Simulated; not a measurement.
# YZn: the cost of one run

Computed with the Python package of the program. Level of theory: DFT PBE, plane waves, PAW.

**1. The structure**

Symmetry: Pm-3m, No. 221, cubic system. Conventional cell: a = 3.560 Å, b = 3.560 Å, c = 3.560 Å, α = 90.00°, β = 90.00°, γ = 90.00°. Around Y (site symmetry m-3m) lie 8 Zn at 3.08 Å. Around Zn (site symmetry m-3m) lie 8 Y at 3.08 Å.

No structure file is read: the coordinates are typed or built in the script.

**2. The script**

File push.py:

```python
"""Frozen displacement of one atom in YZn."""

import warnings

import dft
import numpy as np

SETTINGS = {
    "k_length": 27,
    "functional": "pbe",
    "filling": "cold",
    "width_ev": 0.01,
    "scf_tol": 1e-06,
}


def main() -> None:
    warnings.simplefilter("ignore", dft.DeckWarning)

    structure = (
        dft.Lattice.of((3.56, 0.0, 0.0), (0.0, 3.56, 0.0), (0.0, 0.0, 3.56))
        .atom("Y", (0.0, 0.0, 0.0))
        .atom("Zn", (0.5, 0.5, 0.5))
    )

    inverse = np.linalg.inv(np.array(structure.lattice.vectors))
    home = np.array(structure.sites[0].position)
    values = np.linspace(-0.02, 0.02, 5)
    energies, pulls = [], []
    for shift in values:
        moved = structure.move(0, to=home + shift * inverse[0])
        calculation = (
            moved.calculation()
            .kpoints(length=SETTINGS["k_length"])
            .functional(SETTINGS["functional"])
            .occupations(SETTINGS["filling"], width=SETTINGS["width_ev"])
            .scf(tolerance=SETTINGS["scf_tol"])
            .forces()
        )
        rep = calculation.run(threads=1, pin="off").report
        energies.append(rep["free_energy_ev"])
        pulls.append(rep["forces_ev_ang"][0][0])

    # the force is minus the slope of the free energy
    print("shift (A)   dE (eV)   force along x (eV/A)")
    for shift, e, f in zip(values, energies, pulls):
        print(f"{shift:8.3f} {e - energies[2]:10.5f} {f:12.4f}")
    print(f"stiffness from energies {2 * np.polyfit(values, energies, 2)[0]:.3f}, from forces {-np.polyfit(values, pulls, 1)[0]:.3f} eV/A^2")


if __name__ == "__main__":
    main()
```

**3. The input behind the calls**

The engine receives this input (first run):

```yaml
crystal:
  lattice:
    - [3.56, 0.0, 0.0]
    - [0.0, 3.56, 0.0]
    - [0.0, 0.0, 3.56]
  atoms:
    - { symbol: "Y", position: [-0.005617977528089888, 0.0, 0.0] }
    - { symbol: Zn, position: [0.5, 0.5, 0.5] }
kpoints:
  mp_grid:
    grid: [8, 8, 8]
hamiltonian:
  xc: pbe
scf:
  convergence:
    dr2_threshold: 1.0e-06
  occupations:
    method: cold
    width: 0.01
output:
  forces: true
```

**4. The run**

Command:

```console
$ python push.py
```

What time and memory should one allow on 1 thread of Intel Xeon Platinum 8488C (Sapphire Rapids), shared host?

About 14 s, with a peak of 0.45 GiB.
